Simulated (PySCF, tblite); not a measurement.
# C₃H₆Cl₆Ga+, an ion with solvent molecules: infrared bands, interaction energy and NMR shifts, part 2 of 4

tblite 0.8.0 and PySCF 2.14.0. Atoms count from 0, parts from 1. The steps go on from the part before.

## 4. Counterpoise and decomposition: PBE0-D3(BJ)/def2-SVP

The job: settings as JSON, then the geometry in Å.

```
{"job": {"kind": "inter", "xc": "PBE0", "basis": "def2-SVP", "disp": "d3bj", "pairs": true}, "charge": 1, "multiplicity": 1, "parts": [{"atoms": "0-0", "charge": 1, "multiplicity": 1}, {"atoms": "1-5", "charge": 0, "multiplicity": 1}, {"atoms": "6-10", "charge": 0, "multiplicity": 1}, {"atoms": "11-15", "charge": 0, "multiplicity": 1}]}
Ga     1.271546     1.313575     3.787889
Cl     3.781658     0.397620     2.426298
C      3.066026     0.217626     0.819379
Cl     1.337438     0.558488     0.901808
H      3.205482    -0.809007     0.481044
H      3.531687     0.933144     0.141428
Cl    -1.342442     0.130466     3.236344
C     -0.783032    -1.542607     3.289186
Cl     0.953554    -1.584308     3.595319
H     -0.982347    -2.009257     2.324697
H     -1.293678    -2.060054     4.101360
Cl     0.099039     0.415412     6.381934
C     -0.735426     1.922748     6.758586
Cl    -0.612259     3.025450     5.381790
H     -0.256531     2.380133     7.624910
H     -1.787057     1.703720     6.946514
```

Level: PBE0-D3(BJ)/def2-SVP interaction energy, counterpoise and uncorrected, gas phase.

The program printed:

```text
part 1, own basis, geometry of the cluster
coarse grid: 7416 points
cycle   1  E = -1924.0613279604  dE = -3.243e-01  |g| = 3.650e-01  |ddm| = 5.524e-01
cycle   2  E = -1924.0658241573  dE = -4.496e-03  |g| = 4.273e-01  |ddm| = 1.006e+00
cycle   3  E = -1924.0840102666  dE = -1.819e-02  |g| = 1.395e-02  |ddm| = 1.760e-01
cycle   4  E = -1924.0840382601  dE = -2.799e-05  |g| = 1.204e-03  |ddm| = 6.950e-03
cycle   5  E = -1924.0840384390  dE = -1.789e-07  |g| = 1.866e-05  |ddm| = 2.214e-03
final grid: 13296 points
cycle   6  E = -1924.0840400691  dE =  2.046e-12  |g| = 2.156e-05  |ddm| = 4.346e-05
converged SCF energy = -1924.0840400691

part 2, own basis, geometry of the cluster
coarse grid: 5576 points
cycle   1  E = -958.9044494369  dE =  1.870e-01  |g| = 3.185e-01  |ddm| = 2.162e+00
cycle   2  E = -958.8769773281  dE =  2.747e-02  |g| = 4.706e-01  |ddm| = 7.791e-01
cycle   3  E = -958.9326001068  dE = -5.562e-02  |g| = 2.888e-02  |ddm| = 4.378e-01
cycle   4  E = -958.9327977477  dE = -1.976e-04  |g| = 7.659e-03  |ddm| = 4.415e-02
cycle   5  E = -958.9328119857  dE = -1.424e-05  |g| = 9.861e-04  |ddm| = 9.875e-03
cycle   6  E = -958.9328122302  dE = -2.446e-07  |g| = 2.474e-04  |ddm| = 1.353e-03
final grid: 45448 points
cycle   7  E = -959.0287236390  dE = -7.671e-06  |g| = 3.938e-03  |ddm| = 1.128e-02
cycle   8  E = -959.0287214877  dE =  2.151e-06  |g| = 4.914e-03  |ddm| = 7.515e-03
cycle   9  E = -959.0287274925  dE = -6.005e-06  |g| = 6.538e-04  |ddm| = 4.316e-03
cycle  10  E = -959.0287276041  dE = -1.116e-07  |g| = 2.955e-05  |ddm| = 8.634e-04
cycle  11  E = -959.0287276043  dE = -1.885e-10  |g| = 9.304e-06  |ddm| = 3.514e-05
converged SCF energy = -959.0287276043

part 3, own basis, geometry of the cluster
coarse grid: 5576 points
cycle   1  E = -958.9048080338  dE =  1.900e-01  |g| = 3.172e-01  |ddm| = 2.164e+00
cycle   2  E = -958.8778593328  dE =  2.695e-02  |g| = 4.675e-01  |ddm| = 7.758e-01
cycle   3  E = -958.9326997653  dE = -5.484e-02  |g| = 2.894e-02  |ddm| = 4.355e-01
cycle   4  E = -958.9328982513  dE = -1.985e-04  |g| = 7.620e-03  |ddm| = 4.405e-02
cycle   5  E = -958.9329123416  dE = -1.409e-05  |g| = 9.819e-04  |ddm| = 9.834e-03
cycle   6  E = -958.9329125842  dE = -2.426e-07  |g| = 2.468e-04  |ddm| = 1.350e-03
final grid: 45448 points
cycle   7  E = -959.0288167737  dE = -8.054e-06  |g| = 3.936e-03  |ddm| = 1.179e-02
cycle   8  E = -959.0288147664  dE =  2.007e-06  |g| = 4.851e-03  |ddm| = 7.508e-03
cycle   9  E = -959.0288206031  dE = -5.837e-06  |g| = 6.732e-04  |ddm| = 4.280e-03
cycle  10  E = -959.0288207212  dE = -1.181e-07  |g| = 3.004e-05  |ddm| = 8.763e-04
cycle  11  E = -959.0288207214  dE = -2.015e-10  |g| = 9.732e-06  |ddm| = 3.777e-05
converged SCF energy = -959.0288207214

part 4, own basis, geometry of the cluster
coarse grid: 5576 points
cycle   1  E = -958.9042440616  dE =  1.871e-01  |g| = 3.187e-01  |ddm| = 2.162e+00
cycle   2  E = -958.8767157863  dE =  2.753e-02  |g| = 4.710e-01  |ddm| = 7.798e-01
cycle   3  E = -958.9324314882  dE = -5.572e-02  |g| = 2.890e-02  |ddm| = 4.382e-01
cycle   4  E = -958.9326294215  dE = -1.979e-04  |g| = 7.667e-03  |ddm| = 4.419e-02
cycle   5  E = -958.9326436887  dE = -1.427e-05  |g| = 9.869e-04  |ddm| = 9.879e-03
cycle   6  E = -958.9326439337  dE = -2.450e-07  |g| = 2.477e-04  |ddm| = 1.355e-03
final grid: 45448 points
cycle   7  E = -959.0287117169  dE = -7.853e-06  |g| = 3.914e-03  |ddm| = 1.157e-02
cycle   8  E = -959.0287095887  dE =  2.128e-06  |g| = 4.882e-03  |ddm| = 7.468e-03
cycle   9  E = -959.0287155173  dE = -5.929e-06  |g| = 6.505e-04  |ddm| = 4.291e-03
cycle  10  E = -959.0287156277  dE = -1.104e-07  |g| = 2.928e-05  |ddm| = 8.564e-04
cycle  11  E = -959.0287156279  dE = -1.855e-10  |g| = 9.425e-06  |ddm| = 3.608e-05
converged SCF energy = -959.0287156279

part 1, own basis, relaxed alone: E = -1924.0840400691 (as before)

part 2, own basis, relaxed alone
coarse grid: 5576 points
cycle   1  E = -958.9044571319  dE =  1.751e-01  |g| = 3.198e-01  |ddm| = 2.158e+00
cycle   2  E = -958.8759781423  dE =  2.848e-02  |g| = 4.757e-01  |ddm| = 7.824e-01
cycle   3  E = -958.9328838889  dE = -5.691e-02  |g| = 2.860e-02  |ddm| = 4.416e-01
cycle   4  E = -958.9330773981  dE = -1.935e-04  |g| = 7.643e-03  |ddm| = 4.393e-02
cycle   5  E = -958.9330916174  dE = -1.422e-05  |g| = 9.592e-04  |ddm| = 9.868e-03
cycle   6  E = -958.9330918502  dE = -2.328e-07  |g| = 2.455e-04  |ddm| = 1.332e-03
final grid: 45448 points
cycle   7  E = -959.0291747111  dE = -7.643e-06  |g| = 3.913e-03  |ddm| = 1.120e-02
cycle   8  E = -959.0291724979  dE =  2.213e-06  |g| = 4.911e-03  |ddm| = 7.437e-03
cycle   9  E = -959.0291785080  dE = -6.010e-06  |g| = 6.475e-04  |ddm| = 4.320e-03
cycle  10  E = -959.0291786181  dE = -1.100e-07  |g| = 2.802e-05  |ddm| = 8.510e-04
cycle  11  E = -959.0291786182  dE = -1.717e-10  |g| = 9.050e-06  |ddm| = 3.404e-05
converged SCF energy = -959.0291786182

part 3, own basis, relaxed alone: E = -959.0291786182 (as before)

part 4, own basis, relaxed alone: E = -959.0291786182 (as before)

cluster
final grid: 149624 points
cycle   1  E = -4801.2320348584  dE = -6.878e-02  |g| = 2.650e-01  |ddm| = 1.207e+00
cycle   2  E = -4801.2354517968  dE = -3.417e-03  |g| = 2.552e-01  |ddm| = 8.948e-01
cycle   3  E = -4801.2540557904  dE = -1.860e-02  |g| = 3.940e-02  |ddm| = 3.509e-01
cycle   4  E = -4801.2543826508  dE = -3.269e-04  |g| = 6.842e-03  |ddm| = 3.739e-02
cycle   5  E = -4801.2543951567  dE = -1.251e-05  |g| = 2.064e-03  |ddm| = 8.473e-03
cycle   6  E = -4801.2543959347  dE = -7.780e-07  |g| = 4.179e-04  |ddm| = 1.741e-03
cycle   7  E = -4801.2543959705  dE = -3.577e-08  |g| = 1.226e-04  |ddm| = 1.244e-03
cycle   8  E = -4801.2543959744  dE = -3.859e-09  |g| = 2.126e-05  |ddm| = 1.897e-04
cycle   9  E = -4801.2543959745  dE = -1.073e-10  |g| = 5.524e-06  |ddm| = 4.335e-05
converged SCF energy = -4801.2543959745

part 1 in the basis of the cluster
final grid: 149624 points
cycle   1  E = -1924.0846422309  dE = -6.019e-04  |g| = 1.851e-03  |ddm| = 1.719e-01
cycle   2  E = -1924.0846436619  dE = -1.431e-06  |g| = 1.188e-03  |ddm| = 1.023e-02
cycle   3  E = -1924.0846437806  dE = -1.187e-07  |g| = 4.965e-04  |ddm| = 1.401e-03
cycle   4  E = -1924.0846438056  dE = -2.503e-08  |g| = 5.716e-06  |ddm| = 2.843e-04
cycle   5  E = -1924.0846438056  dE = -1.523e-11  |g| = 7.248e-07  |ddm| = 8.600e-06
converged SCF energy = -1924.0846438056

part 2 in the basis of the cluster
final grid: 149624 points
cycle   1  E = -959.0344535663  dE = -5.726e-03  |g| = 1.300e-02  |ddm| = 2.733e-01
cycle   2  E = -959.0345219479  dE = -6.838e-05  |g| = 5.604e-03  |ddm| = 3.362e-02
cycle   3  E = -959.0345298056  dE = -7.858e-06  |g| = 1.247e-03  |ddm| = 8.792e-03
cycle   4  E = -959.0345301924  dE = -3.868e-07  |g| = 3.251e-04  |ddm| = 2.035e-03
cycle   5  E = -959.0345302190  dE = -2.664e-08  |g| = 7.546e-05  |ddm| = 3.442e-04
cycle   6  E = -959.0345302204  dE = -1.377e-09  |g| = 1.329e-05  |ddm| = 7.508e-05
cycle   7  E = -959.0345302204  dE = -4.457e-11  |g| = 3.529e-06  |ddm| = 2.120e-05
converged SCF energy = -959.0345302204

part 3 in the basis of the cluster
final grid: 149624 points
cycle   1  E = -959.0356559033  dE = -6.840e-03  |g| = 1.419e-02  |ddm| = 2.739e-01
cycle   2  E = -959.0357358862  dE = -7.998e-05  |g| = 6.201e-03  |ddm| = 3.458e-02
cycle   3  E = -959.0357452435  dE = -9.357e-06  |g| = 1.579e-03  |ddm| = 9.977e-03
cycle   4  E = -959.0357456907  dE = -4.472e-07  |g| = 8.759e-04  |ddm| = 2.553e-03
cycle   5  E = -959.0357458898  dE = -1.991e-07  |g| = 5.899e-05  |ddm| = 7.602e-04
cycle   6  E = -959.0357458906  dE = -8.547e-10  |g| = 1.038e-05  |ddm| = 6.251e-05
converged SCF energy = -959.0357458906

part 4 in the basis of the cluster
final grid: 149624 points
cycle   1  E = -959.0344473244  dE = -5.731e-03  |g| = 1.305e-02  |ddm| = 2.744e-01
cycle   2  E = -959.0345160449  dE = -6.872e-05  |g| = 5.630e-03  |ddm| = 3.379e-02
cycle   3  E = -959.0345239876  dE = -7.943e-06  |g| = 1.235e-03  |ddm| = 8.798e-03
cycle   4  E = -959.0345243830  dE = -3.955e-07  |g| = 2.291e-04  |ddm| = 2.000e-03
cycle   5  E = -959.0345243960  dE = -1.296e-08  |g| = 7.142e-05  |ddm| = 2.906e-04
cycle   6  E = -959.0345243972  dE = -1.207e-09  |g| = 1.582e-05  |ddm| = 7.087e-05
cycle   7  E = -959.0345243973  dE = -6.753e-11  |g| = 3.851e-06  |ddm| = 2.224e-05
converged SCF energy = -959.0345243973

parts 1 and 2 in the basis of the cluster
final grid: 149624 points
cycle   1  E = -2883.1486870669  dE = -3.516e-02  |g| = 1.288e-01  |ddm| = 7.676e-01
cycle   2  E = -2883.1505908304  dE = -1.904e-03  |g| = 1.078e-01  |ddm| = 3.592e-01
cycle   3  E = -2883.1538307170  dE = -3.240e-03  |g| = 2.140e-02  |ddm| = 1.286e-01
cycle   4  E = -2883.1539341973  dE = -1.035e-04  |g| = 3.685e-03  |ddm| = 2.039e-02
cycle   5  E = -2883.1539378656  dE = -3.668e-06  |g| = 9.908e-04  |ddm| = 4.905e-03
cycle   6  E = -2883.1539380082  dE = -1.426e-07  |g| = 2.723e-04  |ddm| = 6.641e-04
cycle   7  E = -2883.1539380199  dE = -1.162e-08  |g| = 2.191e-05  |ddm| = 4.589e-04
cycle   8  E = -2883.1539380201  dE = -2.310e-10  |g| = 5.599e-06  |ddm| = 6.718e-05
converged SCF energy = -2883.1539380201

parts 1 and 3 in the basis of the cluster
final grid: 149624 points
cycle   1  E = -2883.1490741051  dE = -3.866e-02  |g| = 1.389e-01  |ddm| = 8.044e-01
cycle   2  E = -2883.1513864052  dE = -2.312e-03  |g| = 1.156e-01  |ddm| = 4.000e-01
cycle   3  E = -2883.1551680433  dE = -3.782e-03  |g| = 2.116e-02  |ddm| = 1.419e-01
cycle   4  E = -2883.1552640855  dE = -9.604e-05  |g| = 4.080e-03  |ddm| = 2.002e-02
cycle   5  E = -2883.1552685156  dE = -4.430e-06  |g| = 1.080e-03  |ddm| = 5.179e-03
cycle   6  E = -2883.1552686920  dE = -1.764e-07  |g| = 2.925e-04  |ddm| = 7.385e-04
cycle   7  E = -2883.1552687058  dE = -1.382e-08  |g| = 2.248e-05  |ddm| = 5.104e-04
cycle   8  E = -2883.1552687061  dE = -2.415e-10  |g| = 4.759e-06  |ddm| = 7.281e-05
converged SCF energy = -2883.1552687061

parts 1 and 4 in the basis of the cluster
final grid: 149624 points
cycle   1  E = -2883.1486343531  dE = -3.505e-02  |g| = 1.285e-01  |ddm| = 7.662e-01
cycle   2  E = -2883.1505390522  dE = -1.905e-03  |g| = 1.074e-01  |ddm| = 3.581e-01
cycle   3  E = -2883.1537543411  dE = -3.215e-03  |g| = 2.120e-02  |ddm| = 1.281e-01
cycle   4  E = -2883.1538556035  dE = -1.013e-04  |g| = 3.695e-03  |ddm| = 2.021e-02
cycle   5  E = -2883.1538592870  dE = -3.683e-06  |g| = 9.898e-04  |ddm| = 4.906e-03
cycle   6  E = -2883.1538594302  dE = -1.432e-07  |g| = 2.725e-04  |ddm| = 6.672e-04
cycle   7  E = -2883.1538594418  dE = -1.163e-08  |g| = 2.218e-05  |ddm| = 4.576e-04
cycle   8  E = -2883.1538594420  dE = -2.369e-10  |g| = 5.657e-06  |ddm| = 6.703e-05
converged SCF energy = -2883.1538594420

parts 2 and 3 in the basis of the cluster
final grid: 149624 points
cycle   1  E = -1918.0664794542  dE = -1.173e-02  |g| = 1.803e-02  |ddm| = 4.359e-01
cycle   2  E = -1918.0665869142  dE = -1.075e-04  |g| = 9.620e-03  |ddm| = 4.870e-02
cycle   3  E = -1918.0666088446  dE = -2.193e-05  |g| = 2.420e-03  |ddm| = 1.506e-02
cycle   4  E = -1918.0666098690  dE = -1.024e-06  |g| = 1.451e-03  |ddm| = 3.655e-03
cycle   5  E = -1918.0666104099  dE = -5.410e-07  |g| = 1.677e-04  |ddm| = 1.297e-03
cycle   6  E = -1918.0666104171  dE = -7.113e-09  |g| = 1.973e-05  |ddm| = 2.136e-04
cycle   7  E = -1918.0666104172  dE = -1.046e-10  |g| = 6.429e-06  |ddm| = 3.511e-05
converged SCF energy = -1918.0666104172

parts 2 and 4 in the basis of the cluster
final grid: 149624 points
cycle   1  E = -1918.0683787512  dE = -1.133e-02  |g| = 1.799e-02  |ddm| = 3.901e-01
cycle   2  E = -1918.0684970657  dE = -1.183e-04  |g| = 8.403e-03  |ddm| = 4.748e-02
cycle   3  E = -1918.0685131644  dE = -1.610e-05  |g| = 2.645e-03  |ddm| = 1.375e-02
cycle   4  E = -1918.0685142879  dE = -1.123e-06  |g| = 1.599e-03  |ddm| = 3.896e-03
cycle   5  E = -1918.0685149525  dE = -6.646e-07  |g| = 8.458e-05  |ddm| = 1.382e-03
cycle   6  E = -1918.0685149543  dE = -1.772e-09  |g| = 1.818e-05  |ddm| = 1.126e-04
cycle   7  E = -1918.0685149544  dE = -8.640e-11  |g| = 4.939e-06  |ddm| = 3.065e-05
converged SCF energy = -1918.0685149544

parts 3 and 4 in the basis of the cluster
final grid: 149624 points
cycle   1  E = -1918.0664890741  dE = -1.177e-02  |g| = 1.810e-02  |ddm| = 4.377e-01
cycle   2  E = -1918.0665976656  dE = -1.086e-04  |g| = 9.632e-03  |ddm| = 4.892e-02
cycle   3  E = -1918.0666196332  dE = -2.197e-05  |g| = 2.429e-03  |ddm| = 1.508e-02
cycle   4  E = -1918.0666206590  dE = -1.026e-06  |g| = 1.463e-03  |ddm| = 3.667e-03
cycle   5  E = -1918.0666212095  dE = -5.505e-07  |g| = 1.661e-04  |ddm| = 1.306e-03
cycle   6  E = -1918.0666212165  dE = -6.974e-09  |g| = 1.949e-05  |ddm| = 2.103e-04
cycle   7  E = -1918.0666212166  dE = -1.019e-10  |g| = 6.369e-06  |ddm| = 3.460e-05
converged SCF energy = -1918.0666212166

Interaction energy (kcal/mol)
  counterpoise      -49.567
  uncorrected       -61.581
  dispersion part    -8.810
  deformation         0.784
  binding           -48.783

Decomposition of the uncorrected value (kcal/mol)
  electrostatic     -45.947
  Pauli              50.369
  orbital           -57.193
  dispersion         -8.810

Charge of each part in the cluster: 0.756 0.070 0.105 0.069

Pairs (kcal/mol): 1-2 -23.738, 1-3 -23.827, 1-4 -23.694, 2-3 0.372, 2-4 0.061, 3-4 0.361
  two-body sum -70.464, many-body rest 20.896
```

Wall time 4.2 min (1 thread of Arm Neoverse N1, shared host); peak memory 0.88 GiB.

Contacts at this geometry (a selection, picked against the atoms' radii; other short pairs can be missing):

```tsv
atoms	distance (Å)	kind (by distance and angle)	angle (°)
Ga0···Cl8	2.92	inside the van der Waals sum	–
Ga0···Cl6	2.92	inside the van der Waals sum	–
Ga0···Cl3	2.98	inside the van der Waals sum	–
Ga0···Cl11	2.99	inside the van der Waals sum	–
```

The decomposition goes in steps from the parts' own densities: electrostatics between them unchanged, then the rise on making their orbitals orthogonal (called Pauli here; it holds the exchange-correlation between the parts too, so it can be small or negative at long range), then orbital relaxation, then the dispersion term. Charges of the parts share the cluster's density out in proportion to the parts' own densities.

The SCF energies in the log hold no dispersion term; the tabulated energies do.

The parts:

```tsv
part	SMILES	deformation (kcal/mol)	HOMO alone (eV)	charge in the cluster (e)
1	[Ga+]	0.00	-16.95	0.756
2	ClCCl	0.28	-8.50	0.070
3	ClCCl	0.22	-8.50	0.105
4	ClCCl	0.29	-8.50	0.069
```

(Part 2 of 4 ends here.)
